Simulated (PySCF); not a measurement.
# TbF3: ligand-field states, part 2 of 2

PySCF 2.14.0. Atoms count from 0. Earlier steps stand in the parts before.

## (5) Ligand-field states: state-averaged CASSCF (solvent acetonitrile) in acetonitrile

Job settings and geometry (Å):

```
{"job": {"kind": "lf", "basis": {"metal": "x2c-TZVPall", "ligand": "x2c-SVPall"}, "nevpt": false, "roots": {"7": 7, "5": 140, "3": 113, "1": 123}, "solvent": "acetonitrile"}, "charge": 0, "metal": "Tb", "open_shell": "f8"}
Tb     0.000000     0.000000     0.000000
F      2.043000     0.000000     0.000000
F     -1.021500     1.769290     0.000000
F     -1.021500    -1.769290     0.000000
```

With the program's defaults for keys left out, this is: state-averaged CASSCF of the metal f shell, state-interaction spin-orbit coupling.

Output:

```text
basis functions 146, electrons 92, active (8e, 7o)
stage 1: DIIS on the effective Fock matrix, level shift 0.30
cycle   1  E = -11983.2958038707  dE = -1.198e+04  max|g| = 4.840e+00
cycle   2  E = -11964.1264503307  dE =  1.917e+01  max|g| = 8.202e+00
cycle   3  E = -11940.5330554389  dE =  2.359e+01  max|g| = 1.041e+01
cycle   4  E = -12001.9714036688  dE = -6.144e+01  max|g| = 1.288e+00
cycle   5  E = -12003.1631975676  dE = -1.192e+00  max|g| = 2.769e-01
cycle   6  E = -12003.1909153584  dE = -2.772e-02  max|g| = 3.213e-01
cycle   7  E = -12003.3270839619  dE = -1.362e-01  max|g| = 1.493e-01
cycle   8  E = -12003.3398033776  dE = -1.272e-02  max|g| = 1.053e-01
cycle   9  E = -12003.2960648945  dE =  4.374e-02  max|g| = 1.540e-01
cycle  10  E = -12003.1916312402  dE =  1.044e-01  max|g| = 3.921e-01
cycle  11  E = -12002.9319905422  dE =  2.596e-01  max|g| = 7.152e-01
cycle  12  E = -12002.4396288037  dE =  4.924e-01  max|g| = 1.032e+00
cycle  13  E = -12001.1330032962  dE =  1.307e+00  max|g| = 1.586e+00
cycle  14  E = -11998.6723399571  dE =  2.461e+00  max|g| = 2.328e+00
cycle  15  E = -11994.9949769514  dE =  3.677e+00  max|g| = 3.022e+00
stage 2: quasi-Newton rotations from the point of smallest gradient
cycle  17  E = -12003.3438455180  dE = -4.042e-03  max|g| = 1.139e-01
cycle  18  E = -12003.3494512084  dE = -5.606e-03  max|g| = 1.121e-02
cycle  19  E = -12003.3495095903  dE = -5.838e-05  max|g| = 1.620e-03
cycle  20  E = -12003.3495176014  dE = -8.011e-06  max|g| = 7.007e-04
cycle  21  E = -12003.3495183004  dE = -6.990e-07  max|g| = 3.623e-04
cycle  22  E = -12003.3495184150  dE = -1.146e-07  max|g| = 4.888e-05
cycle  23  E = -12003.3495184236  dE = -8.615e-09  max|g| = 1.549e-05
cycle  24  E = -12003.3495184245  dE = -8.531e-10  max|g| = 6.680e-06
converged average energy = -12003.3495184245

 mult deg   label        CASSCF/cm-1   NEVPT2/cm-1
   7   1   7A2'                0.0
   7   2   7E''              247.3
   7   2   7E'               506.9
   7   1   7A2''            1926.9
   7   1   7A1''            2106.9
   5   1   5A1'            25468.5
   5   2   5E''            25677.8
   5   2   5E'             26233.8
   5   1   5A1'            29278.6
   5   2   5E''            29291.3
   5   2   5E'             29319.0
   5   1   5A2''           29340.3
   5   2   5E'             29379.4
   5   1   5A1''           29417.5
   5   2   5E'             29476.2
   5   2   5E''            29583.1
   5   2   5E''            29661.4
   5   1   5A1'            29664.7
   5   1   5A2'            29680.1
   5   2   5E''            30552.8
   5   2   5E'             30587.4
   5   1   5A1'            30591.3
   5   1   5A2''           30789.0
   5   1   5A1''           30864.6
   5   2   5E'             31343.7
   5   2   5E'             35255.6
   5   1   5A2''           35260.0
   5   1   5A1''           35347.9
   5   2   5E'             35436.4
   5   2   5E''            35470.8
   5   1   5A2'            35474.7
   5   2   5E''            35671.0
   5   1   5A2'            39932.4
   5   1   5A1'            39963.7
   5   1   5A2'            40113.0
   5   2   5E''            40211.3
   5   2   5E''            40304.3
   5   2   5E'             40335.8
   5   1   5A2''           40361.1
   5   2   5E'             40495.1
   5   1   5A1''           40511.4
   5   2   5E'             40717.2
   5   2   5E''            40762.9
   5   1   5A1'            40794.2
   5   1   5A2''           41363.1
   5   1   5A1''           41416.1
   5   1   5A2'            45584.4
   5   2   5E''            45613.7
   5   2   5E'             45686.8
   5   1   5A2''           45741.1
   5   1   5A1''           45878.0
   5   2   5E'             45903.2
   5   2   5E''            45948.1
   5   1   5A1'            46065.4
   5   1   5A2'            46076.8
   5   2   5E''            46426.0
   3   1   3A2'            46955.3
   3   2   3E''            47029.4
   3   2   3E'             47834.1
   3   2   3E''            47882.1

spin-orbit levels / cm-1
      0.00  x1  7A2' 0.45 7E'' 0.45 7E' 0.06
     26.35  x1  7E'' 0.46 7A2' 0.41 7E' 0.09
     26.91  x1  7E'' 0.46 7A2' 0.41 7E' 0.09
    108.49  x1  7E'' 0.48 7A2' 0.30 7E' 0.18
    108.56  x1  7E'' 0.48 7A2' 0.30 7E' 0.18
    250.67  x1  7E'' 0.47 7E' 0.33 7A2' 0.14
    255.85  x1  7E'' 0.47 7E' 0.33 7A2' 0.14
    480.40  x2  7E' 0.54 7E'' 0.34 7A2'' 0.04
    848.77  x2  7E' 0.77 7A2'' 0.10 7A1'' 0.09
   1837.87  x1  7A2'' 0.50 7A1'' 0.46 5E' 0.03
   1837.98  x1  7A2'' 0.50 7A1'' 0.46 5E' 0.03
   2234.10  x1  7E'' 0.64 7E' 0.32
   2243.41  x1  7E'' 0.52 7E' 0.34 7A2' 0.10
   2243.57  x1  7E'' 0.52 7E' 0.34 7A2' 0.10
   2285.94  x1  7E' 0.36 7A2' 0.33 7E'' 0.23
   2286.03  x1  7E' 0.36 7A2' 0.33 7E'' 0.23
   2399.49  x1  7A2' 0.51 7E' 0.34 7A2'' 0.09
   2415.06  x1  7A2' 0.52 7E' 0.34 7A1'' 0.08
   2748.06  x1  7E'' 0.59 7E' 0.20 7A2'' 0.10
   2748.07  x1  7E'' 0.59 7E' 0.20 7A2'' 0.10
   3363.84  x2  7A2'' 0.42 7A1'' 0.36 7E' 0.20
   3639.34  x1  7E' 0.61 7A2' 0.27 7E'' 0.05
   3689.32  x1  7E' 0.50 7E'' 0.25 7A2' 0.17
   3689.53  x1  7E' 0.50 7E'' 0.25 7A2' 0.17
   3814.49  x1  7E'' 0.66 7E' 0.21 7A2'' 0.05
   3814.51  x1  7E'' 0.66 7E' 0.21 7A2'' 0.05
   3892.18  x1  7E'' 0.40 7A2' 0.31 7A2'' 0.18
   3922.76  x1  7E'' 0.42 7A2' 0.31 7A1'' 0.15
   4409.89  x1  7A2'' 0.38 7A1'' 0.31 7E' 0.23
   4409.94  x1  7A2'' 0.38 7A1'' 0.31 7E' 0.23
```

Wall time 27 s (1 thread of Arm Neoverse V1, shared host); peak memory 0.69 GiB.

Warnings kept with the result: spin Hamiltonian not valid, low-lying orbital states.

From this job:

```
             quantity      value
spin-orbit constant ζ  1731 cm⁻¹
```

Powder susceptibility:

```
T (K)  χT (cm³ K/mol)  μ(eff)
    2           1.230    3.14
   20           8.600    8.29
  100          11.092    9.42
  300          11.550    9.61
```

## (6) Ligand field across the series

From the CASSCF states (cm⁻¹; the spread is that of the fitted one-electron ligand-field levels):

```
step               setting  ground state   next state  orbital spread     ζ  μ(eff), 300 K
   2              as given          7A2'  7E'' at 282            2433  1731           9.59
   3      basis ANO-RCC-MB          7A2'  7E'' at 263            2518  1675           9.59
   4                avg hs          7A2'  7E'' at 292            2417  1751           9.59
   5  solvent acetonitrile          7A2'  7E'' at 247            2100  1731           9.61
```

## (7) Summary of results

The summary covers parts 1 to 2.

| quantity | value |
| --- | --- |
| spin-orbit constant ζ (step 2, state-averaged CASSCF) | 1731 cm⁻¹ |
| ground multiplicity, μ(eff) at 300 K (step 2, 3 donors at 2.04 Å) | 7, 9.59 μB |
| ground multiplicity, μ(eff) at 300 K (step 3, 3 donors at 2.04 Å) | 7, 9.59 μB |
| ground multiplicity, μ(eff) at 300 K (step 4, 3 donors at 2.04 Å) | 7, 9.59 μB |
| ground multiplicity, μ(eff) at 300 K (step 5, 3 donors at 2.04 Å) | 7, 9.61 μB |

In words: In step 2, χT goes from 1.02 at 2 K to 11.50 cm³ K/mol at 300 K, as higher levels fill or mix in. The spread of the ligand-field levels runs from 2100 cm⁻¹ (solvent acetonitrile) to 2518 cm⁻¹ (basis ANO-RCC-MB); μ(eff) at 300 K: 9.59 to 9.61 μB.
